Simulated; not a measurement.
# Zn4SO3: further runs on a relaxed guess, part 2 of 4

This session takes a relaxed cell of Zn4SO3 and sets out to see whether it has a gap, which orbitals make up the states near it and how charge is shared, tighten the relaxation, compute its phonons and repeat the electronic structure at other levels of theory.

DFT PBE, scalar-relativistic, plane waves, PAW.

**4. Relaxing to 0.001 eV/Å, on the response runs' mesh and smearing**

Input file input.yaml:

```yaml
crystal:
  lattice:
    - [3.458840441, 0.0, 0.0]
    - [0.0, 3.458840441, 0.0]
    - [0.0, 0.0, 9.3506503479]
  atoms:
    - { symbol: Zn, position: [0.5, 0.0, 0.6116597136] }
    - { symbol: Zn, position: [0.0, 0.5, 0.8391714987] }
    - { symbol: Zn, position: [0.5, 0.0, 0.1608285013] }
    - { symbol: Zn, position: [0.0, 0.5, 0.3883402864] }
    - { symbol: S, position: [0.5, 0.5, 0.0] }
    - { symbol: O, position: [0.0, 0.0, 0.7238564242] }
    - { symbol: O, position: [0.0, 0.0, 0.2761435758] }
    - { symbol: O, position: [0.5, 0.5, 0.5] }
basis:
  ecutwfc: 420
kpoints:
  mp_grid: { grid: [12, 12, 4] }
hamiltonian:
  xc: pbe
scf:
  occupations: { method: fermi_dirac, width: 0.15 }
output:
  forces: true
  stress: true
  eigenvalues: true
relax:
  adjacent_minimum: "off"
  f_tol: 0.001
  max_steps: 60
  cell: { stress_tol: 0.01 }
```

Run with:

```bash
dft run input.yaml --threads 1 --pin off --max-ram 2560MiB --backend cpu --events-out ev --progress --plain --runs-dir out
```

What it wrote:

```text
Warning: RAYON_NUM_THREADS=1 ignored (pool sized by the plan → 1); use --threads N
band count auto-derived: 45 (N_el = 72.0; filled up to band 36; 44 by the electrons, moments and atoms)
Engine: dft, aarch64-unknown-linux-gnu
Pseudopotentials: kind: paw
Pseudopotential: Zn, paw, valence charge 12, recommended cutoff 420 eV (normal), Zn.paw
Pseudopotential: S, paw, valence charge 6, recommended cutoff 420 eV (normal), S.paw
Pseudopotential: O, paw, valence charge 6, recommended cutoff 420 eV (normal), O.paw
Functional definition: PBE
  parameter kappa = 0.804
  parameter beta = 0.06672455060314922
  exchange = pbe_x(kappa = kappa, mu = beta*pi^2/3)
  correlation = pbe_c(beta = beta)
Crystal: 8 atoms, lattice volume = 111.867 Å³
Basis set: ecut = 420 eV, 2171 PW (Γ), exchange–correlation on 48×48×128 points (8 copies of the dense FFT grid, shifted against one another)
Bands: 45, of which v1, the nominal top of the filled ones, is band 36 counted from 1 (35 counted from 0)
Symmetry: 8 space group operations
Space group: P-4m2 (ITA 115), of the structure as read, at distance tolerance 4.8e-5 Å
k-points: 84 of 576 (time reversal used)
Non-local potential: Zn, projectors of the file, l = 0: 2, l = 1: 2, l = 2: 3, l = 3: 1
Non-local potential: S, projectors of the file, l = 0: 2, l = 1: 2, l = 2: 2
Non-local potential: O, projectors of the file, l = 0: 2, l = 1: 2, l = 2: 1
PAW form: soft (Blöchl's): semilocal exchange-correlation on the pseudo side does not see the compensation charge
PAW one-centre angular grid: Zn, 590 points (default); XC on 64 Gauss nodes
PAW one-centre angular grid: S, 110 points (default); XC on 64 Gauss nodes
PAW one-centre angular grid: O, 110 points (default); XC on 64 Gauss nodes
Initial density: superposition of atomic densities (neutral atoms: chi_scale 0, normalization atom), corrected by the library's trained network
Initial wavefunctions: pseudopotential atomic-orbital guess
Functional: x = pbe(κ = 0.804, μ = 0.2195149727645171), c = pbe(β = 0.06672455060314922)
SCF iter   1: F=—  HF=-15882.701705 eV  |F-HF|=—  |Δ(HF+E_count)|=         —  Δρ=1.56e-3  dr2=2.73e-3  ethr=1.77e-3  ⟨swp⟩=7.6  Hψ=15556  notcnv=0  defer=12
preconditioner: auto → Resta (q_TF=auto, 2.535 Å⁻¹)  ε∞=7.1  [insulator: Δε(μ)=0.438 eV  Ē_g=12.047 eV  σ=0.150 eV  W_gap=0.59  n_scr=26 (ndim 8)  ℏωp=29.8 eV  f_vac=0.020  D(μ)=0.11/eV (n_scr^D=0)  ε∞_Penn≈7.1]
SCF iter   2: F=—  HF=-15882.703797 eV  |F-HF|=—  |Δ(HF+E_count)|=   2.09e-3  Δρ=8.57e-4  dr2=8.46e-4  ethr=3.80e-6  ⟨swp⟩=2.0  Hψ=7303  notcnv=0  defer=12
SCF iter   3: F=—  HF=-15882.703907 eV  |F-HF|=—  |Δ(HF+E_count)|=   1.10e-4  Δρ=3.83e-4  dr2=2.21e-4  ethr=1.17e-6  ⟨swp⟩=2.0  Hψ=6354  notcnv=0  defer=12
SCF iter   4: F=—  HF=-15882.703867 eV  |F-HF|=—  |Δ(HF+E_count)|=   4.03e-5  Δρ=1.77e-4  dr2=4.43e-5  ethr=3.08e-7  ⟨swp⟩=2.0  Hψ=6330  notcnv=0  defer=12
SCF iter   5: F=—  HF=-15882.703842 eV  |F-HF|=—  |Δ(HF+E_count)|=   2.52e-5  Δρ=9.08e-5  dr2=1.03e-5  ethr=6.15e-8  ⟨swp⟩=2.0  Hψ=6313  notcnv=0  defer=12
SCF iter   6: F=—  HF=-15882.703848 eV  |F-HF|=—  |Δ(HF+E_count)|=   5.85e-6  Δρ=4.51e-5  dr2=1.78e-6  ethr=1.44e-8  ⟨swp⟩=2.0  Hψ=6378  notcnv=0  defer=12
SCF iter   7: F=—  HF=-15882.703848 eV  |F-HF|=—  |Δ(HF+E_count)|=   1.97e-7  Δρ=1.49e-5  dr2=2.80e-7  ethr=2.47e-9  ⟨swp⟩=2.0  Hψ=6607  notcnv=0  defer=12
SCF iter   8: F=-15882.703848 eV  HF=-15882.703848 eV  |F-HF|=9.93e-9  |Δ(HF+E_count)|=   9.70e-8  Δρ=5.77e-6  dr2=4.08e-8  ethr=1.39e-10  ⟨swp⟩=8.4  Hψ=16214  notcnv=0
SCF 1 converged in 8 iterations: F = -15882.703848 eV  dr2 = 4.08e-8
relax step   1: F+E_penalty+E_count = -15882.70384762 eV  Δ(F+E_penalty+E_count) = +0.000e0 eV  max|allowed force component| = 2.551e-2 eV/Å  Δτ_max = 0.0000 Å  P = +0.018 GPa  Ω = 111.867 Å³  (8 SCF iters, dr2 threshold 1.00e-7 eV, accepted)
Crystal: 8 atoms, lattice volume = 111.880 Å³
Initial density: handed on by an earlier stage of this run
Initial wavefunctions: those handed on with the density
iter 1 solved again at ethr=8.06e-9 eV; its pass at ethr=3.10e-3 eV (dr2=5.80e-6 eV) is discarded
SCF iter   1: F=—  HF=-15882.703890 eV  |F-HF|=—  |Δ(HF+E_count)|=         —  Δρ=1.06e-4  dr2=6.02e-6  ethr=8.06e-9  ⟨swp⟩=2.2  Hψ=15686  notcnv=0
preconditioner: auto → Resta (q_TF=auto, 2.535 Å⁻¹)  ε∞=7.1  [insulator: Δε(μ)=0.440 eV  Ē_g=12.050 eV  σ=0.150 eV  W_gap=0.58  n_scr=26 (ndim 8)  ℏωp=29.8 eV  f_vac=0.019  D(μ)=0.12/eV (n_scr^D=0)  ε∞_Penn≈7.1]
SCF iter   2: F=—  HF=-15882.703866 eV  |F-HF|=—  |Δ(HF+E_count)|=   2.38e-5  Δρ=5.24e-5  dr2=1.61e-6  ethr=8.06e-9  ⟨swp⟩=2.7  Hψ=6211  notcnv=0
SCF iter   3: F=—  HF=-15882.703866 eV  |F-HF|=—  |Δ(HF+E_count)|=   3.71e-7  Δρ=1.32e-5  dr2=2.14e-7  ethr=2.23e-9  ⟨swp⟩=2.0  Hψ=6425  notcnv=0
SCF iter   4: F=—  HF=-15882.703866 eV  |F-HF|=—  |Δ(HF+E_count)|=   3.10e-8  Δρ=6.64e-6  dr2=7.72e-8  ethr=5.65e-11  ⟨swp⟩=4.8  Hψ=13823  notcnv=0
SCF iter   5: F=-15882.703866 eV  HF=-15882.703866 eV  |F-HF|=8.10e-9  |Δ(HF+E_count)|=   1.06e-9  Δρ=3.49e-6  dr2=2.20e-8  ethr=5.65e-11  ⟨swp⟩=4.0  Hψ=12925  notcnv=0
SCF 2 converged in 5 iterations: F = -15882.703866 eV  dr2 = 2.20e-8
relax step   2: F+E_penalty+E_count = -15882.70386584 eV  Δ(F+E_penalty+E_count) = -1.822e-5 eV  max|allowed force component| = 1.345e-2 eV/Å  Δτ_max = 0.0009 Å  P = +0.007 GPa  Ω = 111.880 Å³  energy of the carried Pulay correction = -3.985e-5 eV  (5 SCF iters, dr2 threshold 4.07e-8 eV, accepted)
Crystal: 8 atoms, lattice volume = 111.891 Å³
iter 1 solved again at ethr=7.79e-9 eV; its pass at ethr=3.10e-3 eV (dr2=5.61e-6 eV) is discarded
SCF iter   1: F=—  HF=-15882.703883 eV  |F-HF|=—  |Δ(HF+E_count)|=         —  Δρ=1.03e-4  dr2=5.82e-6  ethr=7.79e-9  ⟨swp⟩=2.6  Hψ=15837  notcnv=0
preconditioner: auto → Resta (q_TF=auto, 2.535 Å⁻¹)  ε∞=7.1  [insulator: Δε(μ)=0.441 eV  Ē_g=12.051 eV  σ=0.150 eV  W_gap=0.57  n_scr=26 (ndim 8)  ℏωp=29.8 eV  f_vac=0.019  D(μ)=0.12/eV (n_scr^D=0)  ε∞_Penn≈7.1]
SCF iter   2: F=—  HF=-15882.703860 eV  |F-HF|=—  |Δ(HF+E_count)|=   2.28e-5  Δρ=5.22e-5  dr2=1.74e-6  ethr=7.79e-9  ⟨swp⟩=2.9  Hψ=6430  notcnv=0
SCF iter   3: F=—  HF=-15882.703860 eV  |F-HF|=—  |Δ(HF+E_count)|=   2.27e-7  Δρ=1.31e-5  dr2=2.19e-7  ethr=2.41e-9  ⟨swp⟩=2.0  Hψ=6378  notcnv=0
SCF iter   4: F=—  HF=-15882.703860 eV  |F-HF|=—  |Δ(HF+E_count)|=   5.67e-9  Δρ=8.36e-6  dr2=8.12e-8  ethr=3.04e-10  ⟨swp⟩=2.0  Hψ=6469  notcnv=0
SCF iter   5: F=—  HF=-15882.703860 eV  |F-HF|=—  |Δ(HF+E_count)|=   1.13e-8  Δρ=3.00e-6  dr2=1.38e-8  ethr=1.13e-10  ⟨swp⟩=2.1  Hψ=6380  notcnv=0
SCF iter   6: F=-15882.703860 eV  HF=-15882.703860 eV  |F-HF|=3.56e-9  |Δ(HF+E_count)|=   1.95e-9  Δρ=2.08e-6  dr2=4.46e-9  ethr=1.57e-11  ⟨swp⟩=4.0  Hψ=12085  notcnv=0
SCF 3 converged in 6 iterations: F = -15882.703860 eV  dr2 = 4.46e-9
relax step   3: F+E_penalty+E_count = -15882.70385962 eV  Δ(F+E_penalty+E_count) = +6.217e-6 eV  max|allowed force component| = 6.964e-4 eV/Å  Δτ_max = 0.0007 Å  P = +0.001 GPa  Ω = 111.891 Å³  energy of the carried Pulay correction = -7.236e-5 eV  (6 SCF iters, dr2 threshold 1.13e-8 eV, accepted)
Initial wavefunctions: pseudopotential atomic-orbital guess (no wavefunctions were taken with the density)
iter 1 solved again at ethr=1.73e-7 eV; its pass at ethr=3.10e-3 eV (dr2=1.25e-4 eV) is discarded
SCF iter   1: F=—  HF=-15882.703531 eV  |F-HF|=—  |Δ(HF+E_count)|=         —  Δρ=1.39e-4  dr2=4.59e-7  ethr=1.73e-7  ⟨swp⟩=3.0  Hψ=25440  notcnv=0
SCF iter   2: F=—  HF=-15882.703774 eV  |F-HF|=—  |Δ(HF+E_count)|=   2.44e-4  Δρ=7.02e-5  dr2=1.18e-7  ethr=6.37e-10  ⟨swp⟩=2.1  Hψ=6652  notcnv=0
SCF iter   3: F=—  HF=-15882.703866 eV  |F-HF|=—  |Δ(HF+E_count)|=   9.16e-5  Δρ=5.45e-6  dr2=1.89e-8  ethr=1.63e-10  ⟨swp⟩=2.0  Hψ=6452  notcnv=0
SCF iter   4: F=—  HF=-15882.703866 eV  |F-HF|=—  |Δ(HF+E_count)|=   1.47e-7  Δρ=5.51e-7  dr2=2.16e-10  ethr=2.62e-11  ⟨swp⟩=2.2  Hψ=6729  notcnv=0
SCF iter   5: F=—  HF=-15882.703866 eV  |F-HF|=—  |Δ(HF+E_count)|=   1.04e-9  Δρ=2.67e-7  dr2=9.34e-11  ethr=1.00e-12  ⟨swp⟩=2.7  Hψ=6723  notcnv=0
SCF iter   6: F=—  HF=-15882.703866 eV  |F-HF|=—  |Δ(HF+E_count)|=  5.64e-11  Δρ=1.39e-7  dr2=3.23e-11  ethr=1.00e-12  ⟨swp⟩=1.0  Hψ=3780  notcnv=0
SCF iter   7: F=—  HF=-15882.703866 eV  |F-HF|=—  |Δ(HF+E_count)|=  4.18e-11  Δρ=7.77e-8  dr2=6.18e-12  ethr=1.00e-12  ⟨swp⟩=1.0  Hψ=3780  notcnv=0
SCF iter   8: F=-15882.703866 eV  HF=-15882.703866 eV  |F-HF|=3.64e-12  |Δ(HF+E_count)|=  1.82e-12  Δρ=4.97e-8  dr2=1.89e-12  ethr=1.00e-12  ⟨swp⟩=5.1  Hψ=15943  notcnv=0
SCF 4 converged in 8 iterations: F = -15882.703866 eV  dr2 = 1.89e-12
relax step   4: F+E_penalty+E_count = -15882.70386623 eV  Δ(F+E_penalty+E_count) = -6.611e-6 eV  max|allowed force component| = 7.165e-4 eV/Å  Δτ_max = 0.0000 Å  P = +0.002 GPa  Ω = 111.891 Å³  stress off target by 1.72e-2 GPa  SCF on the basis re-selected at this cell (its energy is not comparable with the rows above)  (8 SCF iters)
basis re-selected at this cell: Δ(F+E_penalty+E_count) = -6.611e-6 eV, ΔP = +0.001 GPa vs the last step (what re-selecting the basis moved, of the pressure what is left beyond the Pulay correction that the steps carried, after the strain that the cell walked since its last selection, with what the two solves' SCF thresholds leave and, on support functions, any second-order correction that the steps lacked; it is no measure of the basis error at this ecutwfc). This SCF's stress stands 1.72e-2 GPa from its target on what of the cell is left free (relax.cell.stress_tol is 1.00e-2 GPa) and its largest allowed force component is 7.17e-4 eV/Å (relax.f_tol is 1.00e-3 eV/Å): not within both, so this SCF does not close the relaxation
Crystal: 8 atoms, lattice volume = 111.898 Å³
iter 1 solved again at ethr=6.43e-10 eV; its pass at ethr=3.10e-3 eV (dr2=4.63e-7 eV) is discarded
SCF iter   1: F=—  HF=-15882.703867 eV  |F-HF|=—  |Δ(HF+E_count)|=         —  Δρ=3.05e-5  dr2=5.18e-7  ethr=6.43e-10  ⟨swp⟩=3.0  Hψ=16951  notcnv=0
preconditioner: auto → Resta (q_TF=auto, 2.535 Å⁻¹)  ε∞=7.1  [insulator: Δε(μ)=0.442 eV  Ē_g=12.051 eV  σ=0.150 eV  W_gap=0.57  n_scr=26 (ndim 8)  ℏωp=29.8 eV  f_vac=0.019  D(μ)=0.12/eV (n_scr^D=0)  ε∞_Penn≈7.1]
SCF iter   2: F=—  HF=-15882.703846 eV  |F-HF|=—  |Δ(HF+E_count)|=   2.13e-5  Δρ=1.76e-5  dr2=2.09e-7  ethr=6.43e-10  ⟨swp⟩=2.3  Hψ=6805  notcnv=0
SCF iter   3: F=—  HF=-15882.703846 eV  |F-HF|=—  |Δ(HF+E_count)|=   5.28e-8  Δρ=6.63e-6  dr2=3.87e-8  ethr=2.90e-10  ⟨swp⟩=2.0  Hψ=6548  notcnv=0
SCF iter   4: F=—  HF=-15882.703846 eV  |F-HF|=—  |Δ(HF+E_count)|=   7.75e-9  Δρ=2.31e-6  dr2=4.58e-9  ethr=5.38e-11  ⟨swp⟩=2.0  Hψ=6555  notcnv=0
SCF iter   5: F=—  HF=-15882.703846 eV  |F-HF|=—  |Δ(HF+E_count)|=   1.37e-9  Δρ=8.82e-7  dr2=7.92e-10  ethr=6.36e-12  ⟨swp⟩=2.0  Hψ=6269  notcnv=0
SCF iter   6: F=-15882.703846 eV  HF=-15882.703846 eV  |F-HF|=1.82e-11  |Δ(HF+E_count)|=  2.11e-10  Δρ=3.84e-7  dr2=1.26e-10  ethr=1.03e-12  ⟨swp⟩=4.0  Hψ=12965  notcnv=0
SCF 5 converged in 6 iterations: F = -15882.703846 eV  dr2 = 1.26e-10
relax step   5: F+E_penalty+E_count = -15882.70384599 eV  Δ(F+E_penalty+E_count) = +2.024e-5 eV  max|allowed force component| = 7.444e-4 eV/Å  Δτ_max = 0.0001 Å  P = -0.001 GPa  Ω = 111.898 Å³  energy of the carried Pulay correction = -2.342e-5 eV  (6 SCF iters, dr2 threshold 7.43e-10 eV, accepted)
iter 1 solved again at ethr=1.71e-7 eV; its pass at ethr=3.10e-3 eV (dr2=1.23e-4 eV) is discarded
SCF iter   1: F=—  HF=-15882.703867 eV  |F-HF|=—  |Δ(HF+E_count)|=         —  Δρ=3.11e-6  dr2=2.45e-9  ethr=1.71e-7  ⟨swp⟩=3.0  Hψ=25418  notcnv=0
eigensolver tolerance schedule: the retry pair's looser diagonalisation over-reported the residual by 50358.98 of it (diagonalisation noise at an unbounded share of the residual, at the tolerance the schedule requests for it); recorded, not acted on — ethr = c·dr2/N_el stays at c = 1.0e-1
SCF iter   2: F=—  HF=-15882.703851 eV  |F-HF|=—  |Δ(HF+E_count)|=   1.62e-5  Δρ=1.39e-6  dr2=7.30e-10  ethr=3.40e-12  ⟨swp⟩=3.3  Hψ=9850  notcnv=0
SCF iter   3: F=—  HF=-15882.703851 eV  |F-HF|=—  |Δ(HF+E_count)|=  6.44e-10  Δρ=8.49e-7  dr2=1.77e-10  ethr=1.01e-12  ⟨swp⟩=2.1  Hψ=5807  notcnv=0
SCF iter   4: F=—  HF=-15882.703851 eV  |F-HF|=—  |Δ(HF+E_count)|=  5.97e-10  Δρ=3.04e-7  dr2=4.65e-11  ethr=1.00e-12  ⟨swp⟩=1.9  Hψ=6271  notcnv=0
SCF iter   5: F=—  HF=-15882.703851 eV  |F-HF|=—  |Δ(HF+E_count)|=  5.46e-11  Δρ=5.31e-8  dr2=3.31e-12  ethr=1.00e-12  ⟨swp⟩=1.0  Hψ=3780  notcnv=0
SCF iter   6: F=-15882.703851 eV  HF=-15882.703851 eV  |F-HF|=1.82e-12  |Δ(HF+E_count)|=  1.82e-12  Δρ=3.27e-8  dr2=1.32e-12  ethr=1.00e-12  ⟨swp⟩=5.6  Hψ=15497  notcnv=0
SCF 6 converged in 6 iterations: F = -15882.703851 eV  dr2 = 1.32e-12
relax step   6: F+E_penalty+E_count = -15882.70385121 eV  Δ(F+E_penalty+E_count) = -5.213e-6 eV  max|allowed force component| = 7.417e-4 eV/Å  Δτ_max = 0.0000 Å  P = -0.001 GPa  Ω = 111.898 Å³  stress off target by 2.72e-3 GPa  SCF on the basis re-selected at this cell (its energy is not comparable with the rows above)  (6 SCF iters)
basis re-selected at this cell: Δ(F+E_penalty+E_count) = -5.213e-6 eV, ΔP = +0.000 GPa vs the last step (what re-selecting the basis moved, of the pressure what is left beyond the Pulay correction that the steps carried, after the strain that the cell walked since its last selection, with what the two solves' SCF thresholds leave and, on support functions, any second-order correction that the steps lacked; it is no measure of the basis error at this ecutwfc). This SCF's stress stands 2.72e-3 GPa from its target on what of the cell is left free (relax.cell.stress_tol is 1.00e-2 GPa) and its largest allowed force component is 7.42e-4 eV/Å (relax.f_tol is 1.00e-3 eV/Å): within both
SCF converged after 6 iterations
Free energy (F): -15882.703851 eV
Harris-Foulkes:  -15882.703851 eV  (|F-HF|=1.82e-12)
Internal energy: -15882.691096 eV  (E = F + TS)
E sigma→0 (E₀):  -15882.697474 eV
Entropy (-TS):   -0.012755 eV (-1.594 meV/atom)
Fermi energy:    7.532726 eV
--- Per-component energies (eV) ---
  E_band       = 79.721255
  E_kinetic    = 1152.582937
  E_local      = -8519.256347  (includes V_loc(G=0)·N_el)
  E_nonlocal   = 2644.326010
  E_hartree    = 3547.774850
  E_xc         = -863.384356
  E_vxc        = -573.009053  (∫ρ·V_xc dr)
  E_paw        = -8398.358917  (= ΣΔE_a)
  E_vpaw       = -1720.477732  (= ΣTr[D̂ρ^β])
  E_aug_tail   = 0.005749  (compensation charges beyond the density's cutoff)
  E_ewald      = -5446.381022
  E_smearing   = -0.012755  (= −TS)
  E_closure    = -0.000000  (closes the sum)
  Σ components = -15882.703851   (vs F -15882.703851, Δ=0.00e0)
--- Forces (eV/Å), atoms counted from 1 ---
  atom   1  Zn    -0.00000000     0.00000000     0.00025819
  atom   2  Zn    -0.00000000    -0.00000000     0.00074171
  atom   3  Zn    -0.00000000    -0.00000000    -0.00074171
  atom   4  Zn    -0.00000000    -0.00000000    -0.00025819
  atom   5  S      0.00000000    -0.00000000     0.00000000
  atom   6  O     -0.00000000     0.00000000     0.00028514
  atom   7  O     -0.00000000    -0.00000000    -0.00028514
  atom   8  O     -0.00000000    -0.00000000    -0.00000000
  max |Σ_I F_I| component: 2.36e-16 eV/Å
--- Stress (GPa, compression-positive) ---
       -0.002724       0.000000       0.000000
        0.000000      -0.002724       0.000000
        0.000000       0.000000       0.001737
  P = ⅓ Tr σ = -0.0012 GPa (-0.012 kbar)
--- Band table (eV; the first three rows and the last of 84) ---
  k-point 0: bands = ["-11.2005", "-10.8601", "-10.5525", "-5.8858", "0.3998", "0.4900", "0.5341", "0.6711", "0.6711", "0.8032", "0.8198", "0.8198", "0.9869", "0.9869", "1.1873", "1.3633", "1.3633", "1.4388", "1.4599", "1.5858", "1.8043", "1.8687", "1.9093", "1.9813", "2.8525", "4.0803", "4.0803", "4.2612", "4.6282", "4.9957", "4.9957", "5.6337", "5.6337", "6.4181", "6.9373", "6.9373", "7.1943", "10.2884", "10.7419", "12.0079", "13.0080", "14.4583", "14.9783", "15.6608", "15.6608"]
  k-point 1: bands = ["-11.1981", "-10.8657", "-10.5493", "-5.8855", "0.4019", "0.4863", "0.5496", "0.6809", "0.6809", "0.7861", "0.7861", "0.7913", "1.0293", "1.0293", "1.1866", "1.3411", "1.3411", "1.4394", "1.4592", "1.5881", "1.7755", "1.8688", "1.8868", "1.9812", "2.9551", "4.0897", "4.1286", "4.1286", "4.8660", "4.8821", "4.8821", "5.7174", "5.7174", "5.9764", "6.9223", "6.9223", "7.7614", "9.6429", "11.1313", "12.0499", "13.0098", "14.1589", "15.4617", "15.6537", "15.6537"]
  k-point 2: bands = ["-11.1957", "-10.8712", "-10.5462", "-5.8852", "0.4045", "0.4831", "0.5656", "0.6970", "0.6970", "0.7525", "0.7525", "0.7777", "1.0698", "1.0698", "1.1860", "1.3147", "1.3147", "1.4400", "1.4585", "1.5910", "1.7407", "1.8689", "1.8755", "1.9811", "3.0637", "3.9585", "4.1883", "4.1883", "4.7719", "4.7719", "5.1673", "5.5599", "5.7875", "5.7875", "6.9065", "6.9065", "8.5114", "8.8701", "11.3281", "12.0865", "13.0120", "13.9911", "15.6466", "15.6466", "15.9635"]
  k-point 83: bands = ["-10.5603", "-10.5451", "-10.5388", "-4.7657", "0.4505", "0.4505", "0.5769", "0.5769", "0.8590", "1.2436", "1.2436", "1.2901", "1.2901", "1.4068", "1.4887", "1.5617", "1.6430", "1.6430", "1.7678", "1.8409", "1.8698", "1.8698", "1.9762", "2.0350", "2.5153", "2.5153", "2.8348", "2.8348", "3.7143", "3.8227", "4.0035", "4.3247", "4.3247", "4.5135", "4.5135", "4.5220", "11.3833", "11.5544", "12.4432", "12.4432", "12.4861", "12.5464", "14.5069", "14.5069", "16.1139"]
--- Relaxed structure (4 steps of the walk, 4 accepted, 2 SCFs on fresh bases) ---
  F+E_penalty+E_count = -15882.70385121 eV   max|allowed force component| = 7.417e-4 eV/Å   (the final SCF, on the basis selected at the relaxed cell)
  cell:  # Å, volume = 111.8982 Å³
    - [3.456768145024808, 0.0, -2.2118225211551008e-33]
    - [0.0, 3.456768145024808, 0.0]
    - [-5.9794544963029707e-33, 0.0, 9.364455740790769]
  atoms:
    - { symbol: Zn, position: [0.5, 0.0, 0.6116148255885072] }
    - { symbol: Zn, position: [-4.89930855456136e-34, 0.5, 0.8390145459129909] }
    - { symbol: Zn, position: [0.5, 0.0, 0.16098545408700918] }
    - { symbol: Zn, position: [4.114114153586157e-34, 0.5, 0.388385174411493] }
    - { symbol: S, position: [0.5, 0.5, 1.4493673329483948e-21] }
    - { symbol: O, position: [3.974910714078087e-34, 0.0, 0.7239254450844426] }
    - { symbol: O, position: [3.0004866375216e-34, 0.0, 0.27607455491555727] }
    - { symbol: O, position: [0.5, 0.5, 0.49999999999999994] }
```

It took 4.2 min on 1 thread of Arm Neoverse V2, shared host; peak memory 0.56 GiB.

Step by step:

```
step  energy from step 1 (eV/cell)  largest force component (eV/Å)  pressure (GPa)  volume (Å³)
   1                        0.0000                          0.0255            0.02       111.87
   2                        0.0000                          0.0135            0.01       111.88
   3                        0.0000                          0.0007            0.00       111.89
   4                        0.0000                          0.0007            0.00       111.89
   5                        0.0000                          0.0007            0.00       111.90
   6                        0.0000                          0.0007            0.00       111.90
```

Step 1 is the start. Steps 4, 6 each repeat the geometry before them on a plane-wave basis chosen anew, so the energy can jump there without any move.

|  | before | after | change |
| --- | --- | --- | --- |
| a (Å) | 3.459 | 3.457 | -0.1 % |
| b (Å) | 3.459 | 3.457 | -0.1 % |
| c (Å) | 9.351 | 9.364 | +0.1 % |
| volume (Å³/atom) | 13.98 | 13.99 | 0.0 % |
| shortest distance (Å) | 2.020 | 2.020 | 0.0 % |
| space group (0.01 Å) | P-4m2 | P-4m2 | same |

The run keeps the 8 symmetry operations of the start, so it could not have lowered the symmetry.

[end of part 2 of 4]
